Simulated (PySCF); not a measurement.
# Rn³⁺: dipole response in ANO-RCC-VTZP

How polarisable is Rn³⁺ at the levels listed below?

Program: PySCF 2.14.0. Level of theory: unrestricted determinants in a Gaussian basis, no spin-orbit coupling in the energies. These are calculated values, not measurements, unless marked.

## 1. The atom as given

| Item | Value |
| --- | --- |
| Element | radon (Z = 86) |
| Basis | ANO-RCC-VTZP (8s7p5d3f2g, 93 functions) |
| Hamiltonian | scalar relativity by spin-free X2C-1e |
| State 1 | Rn³⁺: [Xe] 4f14 5d10 6s2 6p3, high-spin 4S determinant |
| Methods | UHF, PBE |

Outer shells as boxes (Hund's rule):

Rn3+ [Xe] 4f14 5d10 6s2 6p3
```
[Xe] core
4f [↑↓][↑↓][↑↓][↑↓][↑↓][↑↓][↑↓]
5d [↑↓][↑↓][↑↓][↑↓][↑↓]
6s [↑↓]
6p [↑ ][↑ ][↑ ]
```

The runs were made by one driver on top of PySCF. The scripts below sum up each run's settings (the driver also hands on starting orbitals that pick excited configurations, and frozen orbitals as a list rather than a count), and the logs come from the driver's own runs. The driver starts from symmetry-adapted Hartree-Fock orbitals, holds the occupation by maximum overlap and uses a logarithmic radial grid for functionals, so a plain start would take other cycles.

The integrals over 93 functions and the set-up took 47 s of CPU time.

## 2. Rn³⁺: the ladder of methods

#### UHF

The input, input.py:

```python
from pyscf import gto, scf, dft, mp, cc
import basis_set_exchange as bse
mol = gto.M(atom="Rn 0 0 0", charge=3, spin=3, symmetry="D2h",
            basis=gto.basis.parse(bse.get_basis("ANO-RCC-VTZP", elements=["Rn"], fmt="nwchem")),
            nucmod="G")
mf = scf.UHF(mol).sfx2c1e()
mf.irrep_nelec = {'Ag': (12, 12), 'B1g': (3, 3), 'B2g': (3, 3), 'B3g': (3, 3), 'Au': (1, 1), 'B1u': (7, 6), 'B2u': (7, 6), 'B3u': (7, 6)}
mf.kernel()
```

Output:

```text
damping factor = 0
level_shift factor = 0
DIIS = <class 'pyscf.scf.diis.CDIIS'>
diis_start_cycle = 1
diis_space = 10
diis_damp = 0
SCF conv_tol = 1e-09
SCF conv_tol_grad = None
number electrons alpha = 43  beta = 40
cycle= 1 E= -23552.8846342238  delta_E= -1.42e-10  |g|= 4.52e-06  |ddm|= 1.1e-05
converged SCF energy = -23552.8846342238  <S^2> = 3.7529313  2S+1 = 4.0014654
```

It used 9.6 s of CPU time after the integrals (shared host).

The occupied shells:

```
shell  electrons  mean orbital energy (eV)  spread (eV)  rms radius (bohr)
 1s α          1                  -98976.3            0             0.0169
 1s β          1                  -98976.2            0             0.0169
 2s α          1                  -18214.8            0             0.0683
 2s β          1                  -18214.8            0             0.0683
 2p α          3                  -15546.5            0             0.0635
 2p β          3                  -15546.4            0             0.0635
 3s α          1                   -4569.0            0              0.174
 3s β          1                   -4568.9            0              0.174
 3p α          3                   -3800.1            0              0.178
 3p β          3                   -3799.9            0              0.178
 3d α          5                   -3016.5            0              0.163
 3d β          5                   -3016.5            0              0.163
 4s α          1                   -1155.6            0              0.379
 4s β          1                   -1155.3            0              0.379
 4p α          3                   -898.41            0              0.404
 4p β          3                   -898.07            0              0.404
 4d α          5                   -600.10            0              0.427
 4d β          5                   -599.95            0              0.427
 4f α          7                   -278.14            0              0.441
 4f β          7                   -278.01            0              0.441
 5s α          1                   -260.48            0              0.820
 5s β          1                   -259.66            0              0.820
 5p α          3                   -182.29            0              0.924
 5p β          3                   -181.49            0              0.924
 5d α          5                   -88.261            0               1.14
 5d β          5                   -87.510            0               1.14
 6s α          1                   -60.357            0               1.91
 6s β          1                   -52.481            0               1.91
 6p α          3                   -40.697            0               2.28
```

⟨S²⟩ = 3.753, ⟨L²⟩ = 0.00.

The driver then solved the coupled dipole response at imaginary frequencies: mean α = 10.75 bohr³, C₆ = 79.16 au for a like pair.

The p, d and f levels are scalar averages; spin-orbit coupling splits them strongly at this Z. Spin-orbit coupling is strong in this species (close to jj coupling), so the high-spin LS determinant is a model state, not a physical level.

#### PBE

Changes to input.py:

```diff
@@ -5,3 +5,3 @@
             nucmod="G")
-mf = scf.UHF(mol).sfx2c1e()
+mf = dft.UKS(mol, xc="PBE").sfx2c1e()
 mf.irrep_nelec = {'Ag': (12, 12), 'B1g': (3, 3), 'B2g': (3, 3), 'B3g': (3, 3), 'Au': (1, 1), 'B1u': (7, 6), 'B2u': (7, 6), 'B3u': (7, 6)}
```

Output:

```text
damping factor = 0
level_shift factor = 0
DIIS = <class 'pyscf.scf.diis.CDIIS'>
diis_start_cycle = 1
diis_space = 10
diis_damp = 0
SCF conv_tol = 1e-09
SCF conv_tol_grad = None
number electrons alpha = 43  beta = 40
XC functionals = PBE
    J. P. Perdew, K. Burke, and M. Ernzerhof.,  Phys. Rev. Lett. 77, 3865 (1996)
    J. P. Perdew, K. Burke, and M. Ernzerhof.,  Phys. Rev. Lett. 78, 1396 (1997)
    J. P. Perdew, K. Burke, and M. Ernzerhof.,  Phys. Rev. Lett. 77, 3865 (1996)
    J. P. Perdew, K. Burke, and M. Ernzerhof.,  Phys. Rev. Lett. 78, 1396 (1997)
cycle= 1 E= -23559.5700314504  delta_E= -0.0152  |g|= 0.107  |ddm|= 0.0836
cycle= 2 E= -23559.570446789  delta_E= -0.000415  |g|= 0.0557  |ddm|= 0.0151
cycle= 3 E= -23559.5706540358  delta_E= -0.000207  |g|= 0.00894  |ddm|= 0.00832
cycle= 4 E= -23559.5706648878  delta_E= -1.09e-05  |g|= 8.92e-05  |ddm|= 0.00224
cycle= 5 E= -23559.5706648899  delta_E= -2.09e-09  |g|= 4.1e-06  |ddm|= 4.55e-05
cycle= 6 E= -23559.5706648899  delta_E= 7.28e-12  |g|= 1e-07  |ddm|= 2.04e-06
converged SCF energy = -23559.5706648899  <S^2> = 3.750802  2S+1 = 4.000401
```

CPU time 13 s on a shared host, the integrals not counted.

The driver then solved the coupled dipole response at imaginary frequencies: mean α = 10.73 bohr³, C₆ = 78.78 au for a like pair.

Radial density 4πr²ρ of Rn³⁺ at UHF, without picture-change correction:

```
r (bohr)   density  spin density
0.000294      5.78         0.000
0.000494      11.5         0.000
0.000831      21.7         0.000
 0.00140      39.2         0.000
 0.00235      65.9        -0.001
 0.00395      99.2         0.000
 0.00665       125         0.002
  0.0112       123         0.012
  0.0188       106         0.035
  0.0316       139         0.054
  0.0532       160         0.002
  0.0895       131         0.024
   0.151       147         0.048
   0.253      93.6         0.109
   0.426      82.5        -0.007
   0.716      31.6         0.413
    1.21      14.2         0.204
    2.03      3.91         1.994
    3.41     0.384         0.316
    5.74   0.00250         0.002
    9.65  3.91e-05         0.000
```

## 3. The response side by side

Rn³⁺, in atomic units:

```
method  mean α  C₆ (like pair)  S(−4)
   UHF   10.75           79.16  16.65
   PBE   10.73           78.78  16.85
```

α(iu) at PBE:

```
u (hartree)  α(iu) (bohr³)
          0          10.73
     0.0500          10.69
      0.100          10.57
      0.200          10.10
      0.300          9.429
      0.500          7.838
      0.750          6.035
       1.00          4.703
       1.50          3.098
       2.00          2.233
       3.00          1.351
       5.00         0.6588
```

## 4. Results

| quantity | value |
| --- | --- |
| α of Rn³⁺ | 10.73 (PBE) to 10.75 (UHF) bohr³ |

A single London oscillator with the computed α and C₆ of Rn³⁺ at UHF would have ω = 4 C₆ / (3 α²) = 0.913 hartree. The basis is finite, and no extrapolation was made.
